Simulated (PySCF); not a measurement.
# [OsF3]+: triplet, from a T-shaped start

Aim: relax [OsF3]+ as a triplet from a hand-made T-shaped geometry, check by its vibrations whether the end is a minimum, and collect its spectrum and constants.

Computed with PySCF 2.14.0. Level: PBE, basis Os def2-SVP with ECP60, F def2-SVP, scalar-relativistic core potentials, no spin–orbit coupling, density fitting.

## 1. Starting geometry

4 atoms, charge 1, spin multiplicity 3.

Bond lengths: Os1–F2 1.891 Å, Os1–F3 1.891 Å, Os1–F4 1.891 Å. Angles: F2–Os1–F3 88.0°, F2–Os1–F4 88.0°, F3–Os1–F4 176.0°.

Coordinates in bohr (charge 1 multiplicity 3):
```
Os    0.0000    0.0000    0.0000
F     0.0000    0.0000    3.5742
F     3.5720    0.0000    0.1247
F    -3.5720    0.0000    0.1247
```

## 2. The SCF at the typed geometry

The steps below are one call of a driver around PySCF. For each, scf.py gives the equivalent set-up of the SCF; relaxations use the driver's own optimiser. After this first run the driver tries any further starts and a stability analysis.

scf.py

```python
from pyscf import gto, scf, dft
mol = gto.M(atom='''
Os     0.000000     0.000000     0.000000
F      0.000000     0.000000     1.891400
F      1.890200     0.000000     0.066000
F     -1.890200     0.000000     0.066000''',
    basis={'Os': 'def2-SVP', 'F': 'def2-SVP'},
    ecp={'Os': 'def2-SVP'},
    charge=1, spin=2)
mf = dft.UKS(mol, xc='PBE')
mf.grids.atom_grid = (50, 194)
aux = {'Os': 'def2-universal-JKFIT', 'F': 'def2-universal-JKFIT'}
mf = mf.density_fit(auxbasis=aux)
mf.conv_tol = 1e-08
mf.diis_space = 10
mf.max_cycle = 60
mf.init_guess = 'minao'
mf.verbose = 4
mf.kernel()
```

Run with:

```bash
$ OMP_NUM_THREADS=2 python axn.py task.json out
```

Output:

```text
init E= -377.807300580991
[... the frontier-level lines of each cycle are left out ...]
cycle= 1 E= -389.156646037959  delta_E= -11.3  |g|= 0.668  |ddm|= 5.73
cycle= 2 E= -384.195660799017  delta_E= 4.96  |g|= 3.28  |ddm|= 2.98
cycle= 3 E= -389.283605097177  delta_E= -5.09  |g|= 0.21  |ddm|= 2.74
cycle= 4 E= -389.294175482922  delta_E= -0.0106  |g|= 0.348  |ddm|= 1.97
cycle= 5 E= -389.332732819708  delta_E= -0.0386  |g|= 0.172  |ddm|= 0.227
cycle= 6 E= -389.335185716818  delta_E= -0.00245  |g|= 0.155  |ddm|= 0.113
cycle= 7 E= -389.288174837335  delta_E= 0.047  |g|= 0.203  |ddm|= 1.93
cycle= 8 E= -389.288232442948  delta_E= -5.76e-05  |g|= 0.202  |ddm|= 0.00734
cycle= 9 E= -389.287504529257  delta_E= 0.000728  |g|= 0.205  |ddm|= 0.00742
cycle= 10 E= -389.344482682808  delta_E= -0.057  |g|= 0.0498  |ddm|= 1.92
cycle= 11 E= -389.284672124813  delta_E= 0.0598  |g|= 0.221  |ddm|= 1.92
cycle= 12 E= -389.285745450012  delta_E= -0.00107  |g|= 0.215  |ddm|= 0.00531
cycle= 13 E= -389.348915654297  delta_E= -0.0632  |g|= 0.0935  |ddm|= 1.37
cycle= 14 E= -389.349824993144  delta_E= -0.000909  |g|= 0.0842  |ddm|= 0.0196
cycle= 15 E= -389.351727326122  delta_E= -0.0019  |g|= 0.0621  |ddm|= 0.0594
cycle= 16 E= -389.353804370749  delta_E= -0.00208  |g|= 0.00993  |ddm|= 0.123
cycle= 17 E= -389.353816431562  delta_E= -1.21e-05  |g|= 0.00901  |ddm|= 0.023
cycle= 18 E= -389.353838271601  delta_E= -2.18e-05  |g|= 0.00596  |ddm|= 0.00432
cycle= 19 E= -389.35384848941  delta_E= -1.02e-05  |g|= 0.00408  |ddm|= 0.00544
cycle= 20 E= -389.353856115343  delta_E= -7.63e-06  |g|= 0.000805  |ddm|= 0.00462
cycle= 21 E= -389.35385617322  delta_E= -5.79e-08  |g|= 0.000774  |ddm|= 0.00118
cycle= 22 E= -389.353856422947  delta_E= -2.5e-07  |g|= 0.000107  |ddm|= 0.000657
cycle= 23 E= -389.353856429285  delta_E= -6.34e-09  |g|= 1.59e-05  |ddm|= 0.000215
Extra cycle  E= -389.353856428434  delta_E= 8.5e-10  |g|= 5.01e-05  |ddm|= 6.46e-05
converged SCF energy = -389.353856428434  <S^2> = 2.014015  2S+1 = 3.0093288
```

This step, with its further starts and checks, ran for 11 s (2 threads of Arm Neoverse V2, shared host).

Energies from each starting density:

| start | energy (Eh) |
| --- | --- |
| the minimal-basis guess | -389.353856 |
| a thermally smeared density | -389.354386 |
| a smeared PBE density | -389.354386 |

The first run landed in a state that is too high. Following the other starts and the instabilities gains 1.4 kJ/mol (-389.35439 Eh), and the work goes on from there.

## 3. T-shaped start, triplet: relaxation

The program finds C2v symmetry in the start, which this walk keeps. Threshold on the gradient: 0.0003 Eh/bohr, with a further test on the energy change.

scf.py: that of step 2 with these lines changed.

```diff
@@ -3,4 +3,4 @@
-Os     0.000000     0.000000     0.000000
-F      0.000000     0.000000     1.891400
-F      1.890200     0.000000     0.066000
-F     -1.890200     0.000000     0.066000''',
+Os     0.000000     0.000000    -0.154410
+F      0.000000     0.000000     1.736990
+F      1.890200    -0.000000    -0.088410
+F     -1.890200     0.000000    -0.088410''',
@@ -17 +16,0 @@
-mf.init_guess = 'minao'
```

The optimiser's trace:

| step | energy (Eh) | change (kJ/mol) | largest symmetric gradient (Eh/bohr) |
| --- | --- | --- | --- |
| 0 | -389.354386 | 0.00 | 0.06472 |
| 1 | -389.372263 | -46.94 | 0.02127 |
| 2 | -389.383965 | -77.66 | 0.01886 |
| 3 | -389.389445 | -92.05 | 0.03162 |
| 4 | -389.392236 | -99.37 | 0.01061 |
| 5 | -389.393019 | -101.43 | 0.00128 |
| 6 | -389.393110 | -101.67 | 0.00067 |
| 7 | -389.393110 | -101.67 | 0.00012 |

The walk took 14 s.

After 7 steps and 101.7 kJ/mol it ends at C2v: Os–F 1.801 Å (×2), Os–F 1.831 Å; F–Os–F 113.1° (×2), F–Os–F 133.9°.

## 4. Vibrations and properties at this point

On the finer grid the gradient is checked again; gradients at displacements of ±0.02 bohr then give force constants and infrared intensities.

scf.py: that of step 3 with these lines changed.

```diff
@@ -3,4 +3,4 @@
-Os     0.000000     0.000000    -0.154410
-F      0.000000     0.000000     1.736990
-F      1.890200    -0.000000    -0.088410
-F     -1.890200     0.000000    -0.088410''',
+Os    -0.000000    -0.000000    -0.034057
+F     -0.000000     0.000000     1.797005
+F      1.658935    -0.000000    -0.735582
+F     -1.658935     0.000000    -0.735582''',
@@ -11 +11 @@
-mf.grids.atom_grid = (50, 194)
+mf.grids.atom_grid = (75, 302)
@@ -14 +14 @@
-mf.conv_tol = 1e-08
+mf.conv_tol = 1e-10
```

The driver hands on the density of the step before, so the log starts near convergence.

Log of the central SCF (cycles and frontier levels):

```text
init E= -389.392989716772
[... the frontier-level lines of each cycle are left out ...]
cycle= 1 E= -389.39298971677  delta_E= 1.82e-12  |g|= 2.67e-06  |ddm|= 6.93e-06
Extra cycle  E= -389.392989716734  delta_E= 3.66e-11  |g|= 1.03e-05  |ddm|= 1.61e-05
converged SCF energy = -389.392989716734  <S^2> = 2.0039397  2S+1 = 3.0026253
```

The whole step took 38 s.

Geometry: C2v; Os–F 1.801 Å (×2), Os–F 1.831 Å; F–Os–F 112.9° (×2), F–Os–F 134.2°.

Harmonic modes (main isotopes):

```csv
symmetry,ω (cm⁻¹),IR (km/mol)
b2,94i,12.6
b1,155,7.2
a1,176,2.2
b2,730,106
a1,734,20.6
a1,756,25.2
```

1 mode is imaginary, the largest at 94i cm⁻¹: a saddle point, not a minimum.

Properties at this point:

* Dipole moment about the centre of mass: 0.71 D
* Highest occupied level: -13.36 eV
* Lowest empty level: -13.21 eV
* Rotational constants: 0.2053, 0.1612, 0.09029 cm⁻¹
* Zero-point energy (real modes): 15.3 kJ/mol
* Principal polarisabilities: 18.3, 30.6, 35.3 bohr³
* Principal traceless quadrupole moments about the centre of mass: -0.69, -0.08, 0.77 D Å
* Spin squared ⟨S²⟩: 2.004

Populations by atom (charges in e):

```json
{"atom": "Os1", "Mulliken": "1.36", "Löwdin": "0.80", "polar tensor": "2.09", "spin (Mulliken)": "1.83", "Mayer order to Os1": "–"}
{"atom": "F2", "Mulliken": "-0.13", "Löwdin": "0.04", "polar tensor": "-0.34", "spin (Mulliken)": "-0.04", "Mayer order to Os1": "1.21"}
{"atom": "F3,4", "Mulliken": "-0.12", "Löwdin": "0.08", "polar tensor": "-0.38", "spin (Mulliken)": "0.10", "Mayer order to Os1": "1.25"}
```

Mulliken populations on Os1 (outside its core potential): s 2.47, p 6.25, d 5.82, f 0.10.

## 5. Leaving the saddle point

The atoms are moved a little along the softest imaginary mode and relaxed again.

The program finds Cs symmetry in the start, which this walk keeps. The walk stops when the largest gradient is under 0.0003 Eh/bohr and the energy has settled too.

scf.py: that of step 4 with these lines changed.

```diff
@@ -3,4 +3,4 @@
-Os    -0.000000    -0.000000    -0.034057
-F     -0.000000     0.000000     1.797005
-F      1.658935    -0.000000    -0.735582
-F     -1.658935     0.000000    -0.735582''',
+Os    -0.032118     0.000000    -0.032663
+F      0.250000     0.000000     1.798400
+F      1.696195    -0.000000    -0.611974
+F     -1.621675     0.000000    -0.856401''',
@@ -11 +11 @@
-mf.grids.atom_grid = (75, 302)
+mf.grids.atom_grid = (50, 194)
@@ -14 +14 @@
-mf.conv_tol = 1e-10
+mf.conv_tol = 1e-08
```

The optimiser's trace:

| step | energy (Eh) | change (kJ/mol) | largest symmetric gradient (Eh/bohr) |
| --- | --- | --- | --- |
| 0 | -389.391706 | 0.00 | 0.02497 |
| 1 | -389.393026 | -3.47 | 0.00662 |
| 2 | -389.393313 | -4.22 | 0.00159 |
| 3 | -389.393379 | -4.39 | 0.00107 |
| 4 | -389.393383 | -4.40 | 0.00051 |
| 5 | -389.393392 | -4.43 | 0.00111 |
| 6 | -389.393402 | -4.45 | 0.00113 |
| 7 | -389.393405 | -4.46 | 0.00048 |
| 8 | -389.393405 | -4.46 | 0.00007 |

The walk took 16 s.

It settles in Cs symmetry, 4.5 kJ/mol below the start, after 8 steps: Os–F 1.795 Å, Os–F 1.819 Å (×2); F–Os–F 106.0°, F–Os–F 126.6°, F–Os–F 127.4°.

## 6. Frequencies

As before: finer grid, then central differences.

scf.py: that of step 5 with these lines changed.

```diff
@@ -3,4 +3,4 @@
-Os    -0.032118     0.000000    -0.032663
-F      0.250000     0.000000     1.798400
-F      1.696195    -0.000000    -0.611974
-F     -1.621675     0.000000    -0.856401''',
+Os    -0.026010     0.000000    -0.014708
+F      0.210633     0.000000     1.788368
+F      1.641081    -0.000000    -0.741269
+F     -1.588907     0.000000    -0.898488''',
@@ -11 +11 @@
-mf.grids.atom_grid = (50, 194)
+mf.grids.atom_grid = (75, 302)
@@ -14 +14 @@
-mf.conv_tol = 1e-08
+mf.conv_tol = 1e-10
```

Log of the central SCF (cycles and frontier levels):

```text
init E= -389.393314481068
[... the frontier-level lines of each cycle are left out ...]
cycle= 1 E= -389.393314482521  delta_E= -1.45e-09  |g|= 3.15e-05  |ddm|= 0.000434
cycle= 2 E= -389.393314486166  delta_E= -3.64e-09  |g|= 9.67e-05  |ddm|= 0.000642
cycle= 3 E= -389.393314493829  delta_E= -7.66e-09  |g|= 3.6e-05  |ddm|= 0.000328
cycle= 4 E= -389.393314480291  delta_E= 1.35e-08  |g|= 5.26e-05  |ddm|= 0.00237
cycle= 5 E= -389.393314480712  delta_E= -4.2e-10  |g|= 1.39e-05  |ddm|= 0.000525
cycle= 6 E= -389.393314480624  delta_E= 8.79e-11  |g|= 5.56e-07  |ddm|= 0.000213
Extra cycle  E= -389.393314480621  delta_E= 2.61e-12  |g|= 2.08e-06  |ddm|= 2.34e-06
converged SCF energy = -389.393314480621  <S^2> = 2.0036121  2S+1 = 3.0024071
```

The whole step ran for 44 s (2 threads of Arm Neoverse V2, shared host).

Geometry: C2v; Os–F 1.795 Å, Os–F 1.819 Å (×2); F–Os–F 106.1°, F–Os–F 127.0° (×2).

Harmonic modes (main isotopes):

| symmetry | ω (cm⁻¹) | IR (km/mol) |
| --- | --- | --- |
| b2 | 38 | 11.4 |
| b1 | 152 | 7.2 |
| a1 | 193 | 1.1 |
| b2 | 684 | 74.8 |
| a1 | 743 | 3.0 |
| a1 | 777 | 69.9 |

All wavenumbers are real: a minimum.

Properties at this point:

```yaml
Dipole_moment_about_the_centre_of_mass: 0.65 D
Highest_occupied_level: -13.39 eV
Lowest_empty_level: -13.21 eV
Rotational_constants: 0.2101, 0.1583, 0.0903 cm⁻¹
Zero-point_energy: 15.5 kJ/mol
Principal_polarisabilities: 18.3, 31.4, 34.3 bohr³
Principal_traceless_quadrupole_moments_about_the_centre_of_mass: -0.49, -0.29, 0.78 D Å
Entropy_at_298.15_K_and_1_bar_electronic_part_spin_only: 335.1 J/(mol K)
Heat_capacity_Cp_at_298.15_K: 66.9 J/(mol K)
Enthalpy_at_298.15_K_above_0_K: 16.15 kJ/mol
Rotational_symmetry_number: 2
Spin_squared_⟨S²⟩: 2.004
```

Charges (e) and bond orders:

```
atom  Mulliken  Löwdin  polar tensor  spin (Mulliken)  Mayer order to Os1
 Os1      1.36    0.80          2.08             1.82                   –
F2,3     -0.12    0.06         -0.35             0.03                1.23
  F4     -0.11    0.08         -0.37             0.12                1.26
```

Outer orbital energies (eV). α occupied: -18.65, -18.42, -18.21, -18.02, -17.70, -15.47, -14.47, -14.05; empty: -12.50, -11.74, -8.10, -6.09. β occupied: -19.81, -18.92, -18.35, -18.33, -18.17, -17.70, -17.70, -13.39; empty: -13.21, -12.87, -12.00, -11.26.

Mulliken populations on Os1 (outside its core potential): s 2.47, p 6.25, d 5.83, f 0.10.

## 7. All stationary points

| spin | group | bonds | imaginary modes (cm⁻¹) | ΔE (kJ/mol) | with zero-point energy |
| --- | --- | --- | --- | --- | --- |
| triplet | C2v | Os–F 1.795 Å, Os–F 1.819 Å (×2) | none | 0.0 | 0.0 |
| triplet | C2v | Os–F 1.801 Å (×2), Os–F 1.831 Å | 94i | 0.9 | – |

## 8. Summary of results

| quantity | value |
| --- | --- |
| minimum | triplet, C2v |
| geometry | Os–F 1.795 Å, Os–F 1.819 Å (×2); F–Os–F 106.1°, F–Os–F 127.0° (×2) |
| wavenumbers (cm⁻¹) | 38 (b2), 152 (b1), 193 (a1), 684 (b2), 743 (a1), 777 (a1) |
| dipole moment (centre of mass) | 0.65 D |
| highest occupied, lowest empty level (either spin) | -13.39, -13.21 eV |
| polar-tensor charge of Os1 | +2.08 e |
| zero-point energy | 15.5 kJ/mol |
| entropy at 298.15 K | 335.1 J/(mol K) |
| ⟨S²⟩ | 2.004 |

In words: The T-shaped start (C2v) ends in a minimum of C2v symmetry, after a first stop at a saddle point 0.9 kJ/mol higher, from which it was pushed off along an imaginary mode. In the infrared the band at 684 cm⁻¹ (b2, stretch) leads. Most of the spin sits on Os1 (Mulliken spin 1.82, against 2 for the whole molecule). The first SCF alone would have been 1 kJ/mol too high. Other starts or spin states, not run here, may lie lower. One determinant may miss the lowest occupation of an open d or f shell. Spin–orbit coupling, left out here, can matter for elements this heavy.

The search up to here took 2.1 min.
